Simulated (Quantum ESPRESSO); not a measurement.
Input of a Quantum ESPRESSO 7.5 run:

pw.in

```
&CONTROL
  calculation = 'scf'
  prefix = 'pwscf'
  outdir = './tmp'
  pseudo_dir = './pseudo'
  tprnfor = .true.
  tstress = .true.
  disk_io = 'low'
/
&SYSTEM
  ibrav = 0
  nat = 2
  ntyp = 2
  ecutwfc = 45
  ecutrho = 360
  nbnd = 20
  input_dft = 'pbe'
  occupations = 'smearing'
  smearing = 'fd'
  degauss = 0.01469973
  vdw_corr = 'grimme-d3'
  dftd3_version = 3
/
&ELECTRONS
  conv_thr = 4d-10
  electron_maxstep = 120
  mixing_beta = 0.9
/
ATOMIC_SPECIES
Hf   178.4900 hf_pbesol_v1.uspp.F.UPF
Ge    72.6300 ge_pbesol_v1.4.uspp.F.UPF
CELL_PARAMETERS angstrom
   3.9335093900    0.0000000000    0.0000000000
  -1.9667546900    3.4065190500    0.0000000000
   0.0000000000    0.0000000000    3.5096193900
ATOMIC_POSITIONS crystal
Hf     0.0000000000    0.0000000000    0.5000000000
Ge     0.3333333300    0.6666666700    0.5000000000
K_POINTS automatic
10 10 10 0 0 0
```

Contents of bands.in:

```
&CONTROL
  calculation = 'bands'
  prefix = 'pwscf'
  outdir = './tmp'
  pseudo_dir = './pseudo'
  disk_io = 'low'
  verbosity = 'high'
/
&SYSTEM
  ibrav = 0
  nat = 2
  ntyp = 2
  ecutwfc = 45
  ecutrho = 360
  nbnd = 20
  input_dft = 'pbe'
  occupations = 'smearing'
  smearing = 'fd'
  degauss = 0.01469973
  vdw_corr = 'grimme-d3'
  dftd3_version = 3
/
&ELECTRONS
  conv_thr = 1d-08
  electron_maxstep = 120
  mixing_beta = 0.9
  diago_full_acc = .true.
/
ATOMIC_SPECIES
Hf   178.4900 hf_pbesol_v1.uspp.F.UPF
Ge    72.6300 ge_pbesol_v1.4.uspp.F.UPF
CELL_PARAMETERS angstrom
   3.9335093900    0.0000000000    0.0000000000
  -1.9667546900    3.4065190500    0.0000000000
   0.0000000000    0.0000000000    3.5096193900
ATOMIC_POSITIONS crystal
Hf     0.0000000000    0.0000000000    0.5000000000
Ge     0.3333333300    0.6666666700    0.5000000000
K_POINTS crystal
60
 0.0000000000  0.0000000000  0.0000000000 1
 0.0833333333  0.0000000000  0.0000000000 1
 0.1666666667  0.0000000000  0.0000000000 1
 0.2500000000  0.0000000000  0.0000000000 1
 0.3333333333  0.0000000000  0.0000000000 1
 0.4166666667  0.0000000000  0.0000000000 1
 0.5000000000  0.0000000000  0.0000000000 1
 0.4444444444  0.1111111111  0.0000000000 1
 0.3888888889  0.2222222222  0.0000000000 1
 0.3333333333  0.3333333333  0.0000000000 1
 0.2916666667  0.2916666667  0.0000000000 1
 0.2500000000  0.2500000000  0.0000000000 1
 0.2083333333  0.2083333333  0.0000000000 1
 0.1666666667  0.1666666667  0.0000000000 1
 0.1250000000  0.1250000000  0.0000000000 1
 0.0833333333  0.0833333333  0.0000000000 1
 0.0416666667  0.0416666667  0.0000000000 1
 0.0000000000  0.0000000000  0.0000000000 1
 0.0000000000  0.0000000000  0.0833333333 1
 0.0000000000  0.0000000000  0.1666666667 1
 0.0000000000  0.0000000000  0.2500000000 1
 0.0000000000  0.0000000000  0.3333333333 1
 0.0000000000  0.0000000000  0.4166666667 1
 0.0000000000  0.0000000000  0.5000000000 1
 0.0714285714  0.0000000000  0.5000000000 1
 0.1428571429  0.0000000000  0.5000000000 1
 0.2142857143  0.0000000000  0.5000000000 1
 0.2857142857  0.0000000000  0.5000000000 1
 0.3571428571  0.0000000000  0.5000000000 1
 0.4285714286  0.0000000000  0.5000000000 1
 0.5000000000  0.0000000000  0.5000000000 1
 0.4583333333  0.0833333333  0.5000000000 1
 0.4166666667  0.1666666667  0.5000000000 1
 0.3750000000  0.2500000000  0.5000000000 1
 0.3333333333  0.3333333333  0.5000000000 1
 0.2962962963  0.2962962963  0.5000000000 1
 0.2592592593  0.2592592593  0.5000000000 1
 0.2222222222  0.2222222222  0.5000000000 1
 0.1851851852  0.1851851852  0.5000000000 1
 0.1481481481  0.1481481481  0.5000000000 1
 0.1111111111  0.1111111111  0.5000000000 1
 0.0740740741  0.0740740741  0.5000000000 1
 0.0370370370  0.0370370370  0.5000000000 1
 0.0000000000  0.0000000000  0.5000000000 1
 0.5000000000  0.0000000000  0.5000000000 1
 0.5000000000  0.0000000000  0.4285714286 1
 0.5000000000  0.0000000000  0.3571428571 1
 0.5000000000  0.0000000000  0.2857142857 1
 0.5000000000  0.0000000000  0.2142857143 1
 0.5000000000  0.0000000000  0.1428571429 1
 0.5000000000  0.0000000000  0.0714285714 1
 0.5000000000  0.0000000000  0.0000000000 1
 0.3333333333  0.3333333333  0.0000000000 1
 0.3333333333  0.3333333333  0.0714285714 1
 0.3333333333  0.3333333333  0.1428571429 1
 0.3333333333  0.3333333333  0.2142857143 1
 0.3333333333  0.3333333333  0.2857142857 1
 0.3333333333  0.3333333333  0.3571428571 1
 0.3333333333  0.3333333333  0.4285714286 1
 0.3333333333  0.3333333333  0.5000000000 1
```

Potentials or basis: GBRV 1.5 PBEsol.

Run with:

```bash
$ OMP_NUM_THREADS=1 pw.x -in pw.in > pw.out
$ OMP_NUM_THREADS=1 pw.x -in bands.in > bands.out
```

**Question.** Estimate the pressure.

**Answer.** 36.5 GPa.

**Question.** What does it give for the band gap on the k mesh?

**Answer.** None (metal or under the smearing width).

Stress tensor (GPa, compression positive):
```
58.67  0.00  0.00
 0.00 58.67  0.00
 0.00  0.00 -7.83
```

Caveat: the potentials were made for another functional, which shifts forces and pressure; the pressure on the cell as given is tens of GPa; spin-orbit coupling is left out, which moves the levels of the heavy elements; pairwise dispersion overbinds metals, which lowers pressure and volume.

Timing: the PBE+D3 band structure behind this (2 atoms in its input) took 57 s of wall time on one thread of Intel Xeon Platinum 8375C (Ice Lake). The host was shared, so the time is rough.
